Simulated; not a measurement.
# Cd4F: what a guessed cell relaxes into, part 4 of 4

Aim: relax a trial structure of Cd4F and see where it ends.

DFT PBE, scalar-relativistic, plane waves, PAW. Earlier steps stand in the parts before.

### Step 6. Full relaxation

The end of the coarse run is made exact in the group found at a tolerance of 0.06 Å and reduced to its primitive cell.

File input.yaml:

```yaml
crystal:
  lattice:
    - [4.2011601971, 0.0, 0.0]
    - [0.0, 4.2011601971, 0.0]
    - [0.0, 0.0, 6.7531271798]
  atoms:
    - { symbol: Cd, position: [0.5, 0.0, 0.2771667998] }
    - { symbol: Cd, position: [0.0, 0.5, 0.7228332002] }
    - { symbol: Cd, position: [0.5, 0.0, 0.7228332002] }
    - { symbol: Cd, position: [0.0, 0.5, 0.2771667998] }
    - { symbol: F, position: [0.0, 0.0, 0.0] }
basis:
  ecutwfc: 420
kpoints:
  mp_grid: { grid: [10, 10, 6] }
hamiltonian:
  xc: pbe
scf:
  occupations: { method: gaussian, width: 0.1 }
output:
  forces: true
  stress: true
  eigenvalues: true
relax:
  adjacent_minimum: "off"
  f_tol: 0.01
  max_steps: 80
  cell: { stress_tol: 0.05 }
```

Launch:

```bash
dft run input.yaml --threads 1 --pin off --max-ram 2048MiB --backend cpu --events-out ev --progress --plain --runs-dir out
```

The program printed:

```text
Warning: RAYON_NUM_THREADS=1 ignored (pool sized by the plan → 1); use --threads N
Engine: dft, x86_64-unknown-linux-gnu
Pseudopotentials: kind: paw
Pseudopotential: Cd, paw, valence charge 20, recommended cutoff 420 eV (normal), Cd.paw
Pseudopotential: F, paw, valence charge 7, recommended cutoff 420 eV (normal), F.paw
Functional definition: PBE
  parameter kappa = 0.804
  parameter beta = 0.06672455060314922
  exchange = pbe_x(kappa = kappa, mu = beta*pi^2/3)
  correlation = pbe_c(beta = beta)
Crystal: 5 atoms, lattice volume = 119.191 Å³
Basis set: ecut = 420 eV, 2291 PW (Γ), exchange–correlation on 60×60×96 points (8 copies of the dense FFT grid, shifted against one another)
Bands: 53, of which v1, the nominal top of the filled ones, is band 44 counted from 1 (43 counted from 0)
Symmetry: 16 space group operations
Space group: P4/mmm (ITA 123), of the structure as read, at distance tolerance 4.9e-5 Å
k-points: 84 of 600
Non-local potential: Cd, projectors of the file, l = 0: 3, l = 1: 2, l = 2: 2, l = 3: 1
Non-local potential: F, projectors of the file, l = 0: 2, l = 1: 2, l = 2: 1
PAW form: soft (Blöchl's): semilocal exchange-correlation on the pseudo side does not see the compensation charge
PAW one-centre angular grid: Cd, 590 points (default); XC on 64 Gauss nodes
PAW one-centre angular grid: F, 110 points (default); XC on 64 Gauss nodes
Initial density: superposition of atomic densities (neutral atoms: chi_scale 0, normalization atom), corrected by the library's trained network
Initial wavefunctions: pseudopotential atomic-orbital guess
Functional: x = pbe(κ = 0.804, μ = 0.2195149727645171), c = pbe(β = 0.06672455060314922)
SCF iter   1: F=—  HF=-33825.389885 eV  |F-HF|=—  |Δ(HF+E_count)|=         —  Δρ=1.52e-3  dr2=7.59e-3  ethr=1.77e-3  ⟨swp⟩=7.3  Hψ=15857  notcnv=0  defer=27
preconditioner: auto → LDOS  [metal: Δε(μ)=0.016 eV  Ē_g=12.617 eV  σ=0.100 eV  W_gap=0.09  n_scr=36 (ndim 8)  ℏωp=25.2 eV  f_vac=0.072  D(μ)=1.45/eV (n_scr^D=2)  β→1.0]
SCF iter   2: F=—  HF=-33825.392352 eV  |F-HF|=—  |Δ(HF+E_count)|=   2.47e-3  Δρ=1.33e-3  dr2=5.33e-3  ethr=8.73e-6  ⟨swp⟩=2.0  Hψ=7356  notcnv=0  defer=42
SCF iter   3: F=—  HF=-33825.391348 eV  |F-HF|=—  |Δ(HF+E_count)|=   1.00e-3  Δρ=3.36e-4  dr2=2.81e-4  ethr=6.12e-6  ⟨swp⟩=2.0  Hψ=6398  notcnv=0  defer=42
SCF iter   4: F=—  HF=-33825.391343 eV  |F-HF|=—  |Δ(HF+E_count)|=   5.47e-6  Δρ=1.27e-4  dr2=1.46e-5  ethr=3.22e-7  ⟨swp⟩=2.0  Hψ=6431  notcnv=0  defer=42
SCF iter   5: F=—  HF=-33825.391362 eV  |F-HF|=—  |Δ(HF+E_count)|=   1.88e-5  Δρ=3.21e-5  dr2=1.11e-6  ethr=1.68e-8  ⟨swp⟩=2.0  Hψ=6508  notcnv=0  defer=42
SCF iter   6: F=-33825.391362 eV  HF=-33825.391362 eV  |F-HF|=1.81e-8  |Δ(HF+E_count)|=   2.30e-7  Δρ=5.34e-6  dr2=3.54e-8  ethr=1.15e-10  ⟨swp⟩=7.1  Hψ=18741  notcnv=0
SCF 1 converged in 6 iterations: F = -33825.391362 eV  dr2 = 3.54e-8
relax step   1: F+E_penalty+E_count = -33825.39136175 eV  Δ(F+E_penalty+E_count) = +0.000e0 eV  max|allowed force component| = 5.137e-2 eV/Å  Δτ_max = 0.0000 Å  P = -0.218 GPa  Ω = 119.191 Å³  (6 SCF iters, dr2 threshold 1.00e-7 eV, accepted)
Crystal: 5 atoms, lattice volume = 118.364 Å³
Basis set: ecut = 420 eV, 2295 PW (Γ), exchange–correlation on 60×60×96 points (8 copies of the dense FFT grid, shifted against one another)
Initial density: handed on by an earlier stage of this run
Initial wavefunctions: those handed on with the density
iter 1 solved again at ethr=4.54e-6 eV; its pass at ethr=3.10e-3 eV (dr2=3.95e-3 eV) is discarded
SCF iter   1: F=—  HF=-33825.396519 eV  |F-HF|=—  |Δ(HF+E_count)|=         —  Δρ=1.72e-3  dr2=3.84e-3  ethr=4.54e-6  ⟨swp⟩=1.9  Hψ=21289  notcnv=0
preconditioner: auto → LDOS  [metal: Δε(μ)=0.004 eV  Ē_g=12.634 eV  σ=0.100 eV  W_gap=0.02  n_scr=36 (ndim 8)  ℏωp=25.3 eV  f_vac=0.068  D(μ)=1.41/eV (n_scr^D=2)  β→1.0]
SCF iter   2: F=—  HF=-33825.396168 eV  |F-HF|=—  |Δ(HF+E_count)|=   3.52e-4  Δρ=1.43e-3  dr2=3.22e-3  ethr=4.41e-6  ⟨swp⟩=2.0  Hψ=6770  notcnv=0
SCF iter   3: F=—  HF=-33825.395380 eV  |F-HF|=—  |Δ(HF+E_count)|=   7.88e-4  Δρ=2.17e-4  dr2=1.00e-4  ethr=3.71e-6  ⟨swp⟩=2.0  Hψ=6756  notcnv=0
SCF iter   4: F=—  HF=-33825.395393 eV  |F-HF|=—  |Δ(HF+E_count)|=   1.34e-5  Δρ=7.35e-5  dr2=4.55e-6  ethr=1.15e-7  ⟨swp⟩=2.0  Hψ=6931  notcnv=0
SCF iter   5: F=-33825.395394 eV  HF=-33825.395394 eV  |F-HF|=7.23e-9  |Δ(HF+E_count)|=   3.34e-7  Δρ=1.86e-5  dr2=4.22e-7  ethr=5.75e-10  ⟨swp⟩=6.1  Hψ=17237  notcnv=0
SCF 2 converged in 5 iterations: F = -33825.395394 eV  dr2 = 4.22e-7
relax step   2: F+E_penalty+E_count = -33825.39539379 eV  Δ(F+E_penalty+E_count) = -4.032e-3 eV  max|allowed force component| = 3.976e-2 eV/Å  Δτ_max = 0.0190 Å  P = +0.098 GPa  Ω = 118.364 Å³  energy of the carried Pulay correction = +7.862e-4 eV  (5 SCF iters, dr2 threshold 5.00e-7 eV, accepted)
Crystal: 5 atoms, lattice volume = 118.505 Å³
iter 1 solved again at ethr=1.18e-6 eV; its pass at ethr=3.10e-3 eV (dr2=1.03e-3 eV) is discarded
SCF iter   1: F=—  HF=-33825.396837 eV  |F-HF|=—  |Δ(HF+E_count)|=         —  Δρ=7.84e-4  dr2=1.09e-3  ethr=1.18e-6  ⟨swp⟩=2.3  Hψ=18766  notcnv=0
preconditioner: auto → LDOS  [metal: Δε(μ)=0.059 eV  Ē_g=12.631 eV  σ=0.100 eV  W_gap=0.30  n_scr=36 (ndim 8)  ℏωp=25.3 eV  f_vac=0.070  D(μ)=1.39/eV (n_scr^D=2)  β→1.0]
SCF iter   2: F=—  HF=-33825.396908 eV  |F-HF|=—  |Δ(HF+E_count)|=   7.02e-5  Δρ=7.63e-4  dr2=1.44e-3  ethr=1.18e-6  ⟨swp⟩=2.0  Hψ=7247  notcnv=0
SCF iter   3: F=—  HF=-33825.396548 eV  |F-HF|=—  |Δ(HF+E_count)|=   3.59e-4  Δρ=9.02e-5  dr2=8.09e-6  ethr=1.18e-6  ⟨swp⟩=2.0  Hψ=6660  notcnv=0
SCF iter   4: F=—  HF=-33825.396575 eV  |F-HF|=—  |Δ(HF+E_count)|=   2.66e-5  Δρ=2.37e-5  dr2=6.61e-7  ethr=9.30e-9  ⟨swp⟩=2.0  Hψ=6643  notcnv=0
SCF iter   5: F=—  HF=-33825.396575 eV  |F-HF|=—  |Δ(HF+E_count)|=   1.97e-7  Δρ=2.38e-5  dr2=4.70e-7  ethr=1.16e-10  ⟨swp⟩=5.8  Hψ=17455  notcnv=0
SCF iter   6: F=-33825.396575 eV  HF=-33825.396575 eV  |F-HF|=2.34e-9  |Δ(HF+E_count)|=   1.51e-7  Δρ=2.74e-6  dr2=1.07e-8  ethr=1.16e-10  ⟨swp⟩=2.5  Hψ=15734  notcnv=0
SCF 3 converged in 6 iterations: F = -33825.396575 eV  dr2 = 1.07e-8
relax step   3: F+E_penalty+E_count = -33825.39657488 eV  Δ(F+E_penalty+E_count) = -1.181e-3 eV  max|allowed force component| = 8.097e-3 eV/Å  Δτ_max = 0.0100 Å  P = +0.070 GPa  Ω = 118.505 Å³  energy of the carried Pulay correction = +6.520e-4 eV  (6 SCF iters, dr2 threshold 1.01e-7 eV, accepted)
Crystal: 5 atoms, lattice volume = 118.830 Å³
iter 1 solved again at ethr=9.85e-7 eV; its pass at ethr=3.10e-3 eV (dr2=8.57e-4 eV) is discarded
SCF iter   1: F=—  HF=-33825.396853 eV  |F-HF|=—  |Δ(HF+E_count)|=         —  Δρ=7.01e-4  dr2=7.27e-4  ethr=9.85e-7  ⟨swp⟩=2.2  Hψ=18707  notcnv=0
preconditioner: auto → LDOS  [metal: Δε(μ)=0.058 eV  Ē_g=12.624 eV  σ=0.100 eV  W_gap=0.30  n_scr=36 (ndim 8)  ℏωp=25.3 eV  f_vac=0.074  D(μ)=1.36/eV (n_scr^D=2)  β→1.0]
SCF iter   2: F=—  HF=-33825.396744 eV  |F-HF|=—  |Δ(HF+E_count)|=   1.09e-4  Δρ=6.13e-4  dr2=3.17e-4  ethr=8.36e-7  ⟨swp⟩=2.0  Hψ=6765  notcnv=0
SCF iter   3: F=—  HF=-33825.396676 eV  |F-HF|=—  |Δ(HF+E_count)|=   6.79e-5  Δρ=1.38e-4  dr2=2.05e-5  ethr=3.64e-7  ⟨swp⟩=2.0  Hψ=6756  notcnv=0
SCF iter   4: F=—  HF=-33825.396696 eV  |F-HF|=—  |Δ(HF+E_count)|=   1.98e-5  Δρ=3.25e-5  dr2=1.15e-6  ethr=2.36e-8  ⟨swp⟩=2.0  Hψ=6754  notcnv=0
SCF iter   5: F=—  HF=-33825.396696 eV  |F-HF|=—  |Δ(HF+E_count)|=  7.64e-10  Δρ=1.07e-5  dr2=1.75e-7  ethr=1.32e-9  ⟨swp⟩=2.0  Hψ=7620  notcnv=0
SCF iter   6: F=-33825.396696 eV  HF=-33825.396696 eV  |F-HF|=1.26e-8  |Δ(HF+E_count)|=   4.00e-8  Δρ=2.84e-6  dr2=3.00e-8  ethr=9.18e-11  ⟨swp⟩=5.0  Hψ=14312  notcnv=0
SCF 4 converged in 6 iterations: F = -33825.396696 eV  dr2 = 3.00e-8
relax step   4: F+E_penalty+E_count = -33825.39669593 eV  Δ(F+E_penalty+E_count) = -1.210e-4 eV  max|allowed force component| = 1.397e-3 eV/Å  Δτ_max = 0.0049 Å  P = +0.013 GPa  Ω = 118.830 Å³  energy of the carried Pulay correction = +3.423e-4 eV  (6 SCF iters, dr2 threshold 7.99e-8 eV, accepted)
Initial wavefunctions: pseudopotential atomic-orbital guess (no wavefunctions were taken with the density)
iter 1 solved again at ethr=1.74e-8 eV; its pass at ethr=3.10e-3 eV (dr2=1.52e-5 eV) is discarded
SCF iter   1: F=—  HF=-33825.396519 eV  |F-HF|=—  |Δ(HF+E_count)|=         —  Δρ=5.83e-5  dr2=5.45e-7  ethr=1.74e-8  ⟨swp⟩=3.3  Hψ=27233  notcnv=0
preconditioner: auto → LDOS  [metal: Δε(μ)=0.058 eV  Ē_g=12.623 eV  σ=0.100 eV  W_gap=0.30  n_scr=36 (ndim 8)  ℏωp=25.3 eV  f_vac=0.074  D(μ)=1.36/eV (n_scr^D=2)  β→1.0]
SCF iter   2: F=—  HF=-33825.396547 eV  |F-HF|=—  |Δ(HF+E_count)|=   2.77e-5  Δρ=7.83e-6  dr2=3.49e-8  ethr=6.27e-10  ⟨swp⟩=2.0  Hψ=6769  notcnv=0
SCF iter   3: F=—  HF=-33825.396547 eV  |F-HF|=—  |Δ(HF+E_count)|=  6.69e-10  Δρ=5.32e-6  dr2=2.81e-8  ethr=4.02e-11  ⟨swp⟩=2.0  Hψ=8113  notcnv=0
SCF iter   4: F=—  HF=-33825.396547 eV  |F-HF|=—  |Δ(HF+E_count)|=   8.76e-9  Δρ=1.26e-6  dr2=1.67e-9  ethr=3.23e-11  ⟨swp⟩=2.0  Hψ=6208  notcnv=0
SCF iter   5: F=—  HF=-33825.396547 eV  |F-HF|=—  |Δ(HF+E_count)|=  4.80e-10  Δρ=3.51e-7  dr2=1.08e-10  ethr=1.92e-12  ⟨swp⟩=2.0  Hψ=6427  notcnv=0
SCF iter   6: F=-33825.396547 eV  HF=-33825.396547 eV  |F-HF|=0.00e0  |Δ(HF+E_count)|=  4.37e-11  Δρ=7.15e-8  dr2=1.81e-11  ethr=1.00e-12  ⟨swp⟩=4.4  Hψ=13966  notcnv=0
SCF 5 converged in 6 iterations: F = -33825.396547 eV  dr2 = 1.81e-11
relax step   5: F+E_penalty+E_count = -33825.39654672 eV  Δ(F+E_penalty+E_count) = +1.492e-4 eV  max|allowed force component| = 1.485e-3 eV/Å  Δτ_max = 0.0000 Å  P = +0.011 GPa  Ω = 118.830 Å³  stress off target by 4.99e-2 GPa  SCF on the basis re-selected at this cell (its energy is not comparable with the rows above)  (6 SCF iters)
basis re-selected at this cell: Δ(F+E_penalty+E_count) = +1.492e-4 eV, ΔP = -0.002 GPa vs the last step (what re-selecting the basis moved, of the pressure what is left beyond the Pulay correction that the steps carried, after the strain that the cell walked since its last selection, with what the two solves' SCF thresholds leave and, on support functions, any second-order correction that the steps lacked; it is no measure of the basis error at this ecutwfc). This SCF's stress stands 4.99e-2 GPa from its target on what of the cell is left free (relax.cell.stress_tol is 5.00e-2 GPa) and its largest allowed force component is 1.49e-3 eV/Å (relax.f_tol is 1.00e-2 eV/Å): within both
SCF converged after 6 iterations
Free energy (F): -33825.396547 eV
Harris-Foulkes:  -33825.396547 eV  (|F-HF|=0.00e0)
Internal energy: -33825.389735 eV  (E = F + TS)
E sigma→0 (E₀):  -33825.393141 eV
Entropy (-TS):   -0.006812 eV (-1.362 meV/atom)
Fermi energy:    9.990300 eV
--- Per-component energies (eV) ---
  E_band       = -1913.804076
  E_kinetic    = 2224.586613
  E_local      = -14261.069449  (includes V_loc(G=0)·N_el)
  E_nonlocal   = 202.179407
  E_hartree    = 6565.631895
  E_xc         = -785.768890
  E_vxc        = -987.266762  (∫ρ·V_xc dr)
  E_paw        = -16530.613337  (= ΣΔE_a)
  E_vpaw       = -2223.499747  (= ΣTr[D̂ρ^β])
  E_aug_tail   = 0.002081  (compensation charges beyond the density's cutoff)
  E_ewald      = -11240.338056
  E_smearing   = -0.006812  (= −TS)
  E_closure    = 0.000000  (closes the sum)
  Σ components = -33825.396547   (vs F -33825.396547, Δ=0.00e0)
--- Forces (eV/Å), atoms counted from 1 ---
  atom   1  Cd     0.00000000     0.00000000    -0.00148506
  atom   2  Cd     0.00000000     0.00000000     0.00148506
  atom   3  Cd     0.00000000     0.00000000     0.00148506
  atom   4  Cd     0.00000000     0.00000000    -0.00148506
  atom   5  F      0.00000000     0.00000000     0.00000000
  max |Σ_I F_I| component: 3.47e-18 eV/Å
--- Stress (GPa, compression-positive) ---
       -0.008951       0.000000       0.000000
        0.000000      -0.008951       0.000000
        0.000000       0.000000       0.049863
  P = ⅓ Tr σ = 0.0107 GPa (0.107 kbar)
--- Band table (eV; the first three rows and the last of 84) ---
  k-point 0: bands = ["-92.6590", "-92.6583", "-92.6542", "-92.6535", "-53.7328", "-53.7328", "-53.7317", "-53.7317", "-53.7156", "-53.7091", "-53.7023", "-53.6962", "-53.6954", "-53.6954", "-53.6945", "-53.6945", "-12.6506", "0.5546", "0.6078", "0.7877", "0.8172", "0.8251", "1.0500", "1.0777", "1.0777", "1.4144", "1.4464", "1.4464", "1.6621", "1.6621", "1.8604", "1.8604", "1.9788", "1.9931", "2.0951", "2.3603", "2.3697", "3.3229", "4.6017", "5.8135", "5.8135", "7.7586", "9.0814", "12.3368", "12.3368", "12.5435", "13.9043", "13.9043", "15.2678", "16.0550", "16.5030", "16.9901", "19.1273"]
  k-point 1: bands = ["-92.6590", "-92.6583", "-92.6542", "-92.6535", "-53.7328", "-53.7328", "-53.7318", "-53.7318", "-53.7155", "-53.7090", "-53.7024", "-53.6963", "-53.6954", "-53.6954", "-53.6945", "-53.6945", "-12.6505", "0.5562", "0.6062", "0.7845", "0.7997", "0.8556", "1.0468", "1.0957", "1.0957", "1.4243", "1.4243", "1.4385", "1.6702", "1.6702", "1.8519", "1.8519", "1.9791", "1.9927", "2.0681", "2.3604", "2.3695", "3.2901", "4.7170", "5.8230", "5.8230", "7.2012", "9.8142", "12.3276", "12.3276", "12.5958", "13.8841", "13.8841", "14.6500", "15.9390", "16.5611", "16.9055", "19.2894"]
  k-point 2: bands = ["-92.6590", "-92.6583", "-92.6542", "-92.6535", "-53.7328", "-53.7328", "-53.7318", "-53.7318", "-53.7152", "-53.7088", "-53.7027", "-53.6966", "-53.6954", "-53.6954", "-53.6945", "-53.6945", "-12.6505", "0.5596", "0.6027", "0.7611", "0.8187", "0.8795", "1.0408", "1.1413", "1.1413", "1.3711", "1.3711", "1.4940", "1.6884", "1.6884", "1.8326", "1.8326", "1.9797", "1.9914", "2.0071", "2.3607", "2.3692", "3.2302", "5.0152", "5.8417", "5.8417", "6.4520", "11.0883", "12.3087", "12.3087", "12.7350", "13.8459", "13.8459", "14.0100", "14.3361", "16.6449", "18.1985", "18.8365"]
  k-point 83: bands = ["-92.6566", "-92.6566", "-92.6559", "-92.6559", "-53.7366", "-53.7357", "-53.7356", "-53.7347", "-53.7118", "-53.7118", "-53.6998", "-53.6998", "-53.6929", "-53.6921", "-53.6920", "-53.6911", "-12.6336", "0.8321", "0.8321", "0.9134", "0.9134", "0.9673", "1.0293", "1.2728", "1.3839", "1.5606", "1.5606", "1.5717", "1.5717", "1.6143", "1.6143", "1.7501", "1.7630", "1.8785", "1.8907", "1.9476", "1.9476", "5.2807", "5.2807", "5.2888", "8.2461", "8.2461", "8.9096", "9.6529", "10.0881", "10.5180", "10.5180", "10.7928", "14.8926", "14.8926", "17.3237", "17.3237", "17.5216"]
--- Relaxed structure (4 steps of the walk, 4 accepted, 1 SCFs on fresh bases) ---
  F+E_penalty+E_count = -33825.39654672 eV   max|allowed force component| = 1.485e-3 eV/Å   (the final SCF, on the basis selected at the relaxed cell)
  cell:  # Å, volume = 118.8303 Å³
    - [4.168998047239169, -1.0275633536299372e-34, 0.0]
    - [-1.0275633536299372e-34, 4.168998047239169, 0.0]
    - [0.0, 0.0, 6.836971815526157]
  atoms:
    - { symbol: Cd, position: [0.5, -1.790734819028269e-36, 0.27657051623727147] }
    - { symbol: Cd, position: [5.5870926353682034e-36, 0.5, 0.7234294837627284] }
    - { symbol: Cd, position: [0.5, -2.148881782833923e-36, 0.7234294837627284] }
    - { symbol: Cd, position: [9.168562273424744e-36, 0.5, 0.27657051623727147] }
    - { symbol: F, position: [-3.95394248041442e-35, 7.521086239918733e-36, -5.137541259894302e-20] }
```

It took 87 s on 1 thread of Intel Xeon Platinum 8488C (Sapphire Rapids), shared host; peak memory 0.76 GiB.

Relaxation path:

```
step  energy from step 1 (eV/cell)  largest force component (eV/Å)  pressure (GPa)  volume (Å³)
   1                        0.0000                          0.0514           -0.22       119.19
   2                       -0.0040                          0.0398            0.10       118.36
   3                       -0.0052                          0.0081            0.07       118.50
   4                       -0.0053                          0.0014            0.01       118.83
   5                       -0.0052                          0.0015            0.01       118.83
```

Step 1 is the start. Step 5 repeats the geometry before it on a plane-wave basis chosen anew for that cell, so its energy need not be comparable with the rows above.

|  | before | after | change |
| --- | --- | --- | --- |
| a (Å) | 4.201 | 4.169 | -0.8 % |
| b (Å) | 4.201 | 4.169 | -0.8 % |
| c (Å) | 6.753 | 6.837 | +1.2 % |
| volume (Å³/atom) | 23.84 | 23.77 | -0.3 % |
| shortest distance (Å) | 2.814 | 2.814 | 0.0 % |
| space group (0.01 Å) | P4/mmm | P4/mmm | same |

Forces and stress were held to the start's 16 operations: a distortion of lower symmetry was not tested.

### Step 7. A further run, with the input changed

File input.yaml:

```yaml
crystal:
  lattice:
    - [4.1689980472, 0.0, 0.0]
    - [0.0, 4.1689980472, 0.0]
    - [0.0, 0.0, 6.8369718155]
  atoms:
    - { symbol: Cd, position: [0.5, 0.0, 0.2765705162] }
    - { symbol: Cd, position: [0.0, 0.5, 0.7234294838] }
    - { symbol: Cd, position: [0.5, 0.0, 0.7234294838] }
    - { symbol: Cd, position: [0.0, 0.5, 0.2765705162] }
    - { symbol: F, position: [0.0, 0.0, 0.0] }
basis:
  ecutwfc: 420
kpoints:
  mp_grid: { grid: [10, 10, 6] }
hamiltonian:
  xc: lda+u
scf:
  occupations: { method: gaussian, width: 0.1 }
  max_iter: 60
output:
  forces: true
  eigenvalues: true
  stress: true
```

Launch:

```bash
dft run input.yaml --threads 1 --pin off --max-ram 2048MiB --backend cpu --events-out ev --progress --plain --runs-dir out
```

The program printed:

```text
Error: YAML parse error: error: line 17 column 7: hamiltonian.xc: unknown variant `lda+u`, expected one of `lda`, `lda-pw`, `pw92`, `pbe`, `pbesol`, `rpbe`, `revpbe`, `blyp`, `pbe0`, `revpbe0`, `b3lyp`, `b3lyp5`, `hse06`, `wpbeh`, `hiss`, `lc_wpbe`, `cam_b3lyp`, `hf`, `r2scan`, `r2scanh`, `r2scan0`, `r2scan50`
  --> <input>:17:7
   |
15 |   mp_grid: { grid: [10, 10, 6] }
16 | hamiltonian:
17 |   xc: lda+u
   |       ^ hamiltonian.xc: unknown variant `lda+u`, expected one of `lda`, `lda-pw`, `pw92`, `pbe`, `pbesol`, `rpbe`, `revpbe`, `blyp`, `pbe0`, `revpbe0`, `b3lyp`, `b3lyp5`, `hse06`, `wpbeh`, `hiss`, `lc_wpbe`, `cam_b3lyp`, `hf`, `r2scan`, `r2scanh`, `r2scan0`, `r2scan50`
18 | scf:
19 |   occupations: { method: gaussian, width: 0.1 }
   |
```

Wall time 0.02 s (1 thread of Intel Xeon Platinum 8488C (Sapphire Rapids), shared host); peak memory 0.035 GiB.

### Step 8. Why it ended so

The program refused the input before any cycle. It says: «line 17 column 7: hamiltonian.xc: unknown variant `lda+u`, expected one of `lda`, `lda-pw`, `pw92`, `pbe`, `pbesol`, `rpbe`, `revpbe`, `blyp`, ...»

Look at the input: hamiltonian.xc is lda+u. The method's name matches nothing in the program's list.

Fix: set hamiltonian.xc to pbe. Any name on the list would pass the check; a listed functional of a like name need not be the same functional.

### Step 9. What came out

This closing draws on all 4 parts. Changes of volume or cell count from the first structure of part 1.

| quantity | value |
| --- | --- |
| symmetry at the end (tolerance 0.05 Å) | space group P4/mmm (No. 123) |
| conventional cell | a = 4.169 Å, b = 4.169 Å, c = 6.837 Å, α = 90.00°, β = 90.00°, γ = 90.00° |
| volume | 23.77 Å³/atom |
| energy over the elements (uncorrected; H, N, O, F and Cl as molecules) | -0.40 eV/atom |
| gap on the mesh | none (metal) |

In words: The space group P4/mmm (No. 123) is kept, and the volume per atom grows by 34.9 % from the first guess. A negative formation energy is needed for stability but isn't enough; other structures and compounds were not set against it here. No finished test with a distortion of lower symmetry is shown, so the end may be a saddle point. A spin-polarised run here lost its starting moments, which speaks against magnetism, though one start doesn't rule it out. Other magnetic orders were not searched.
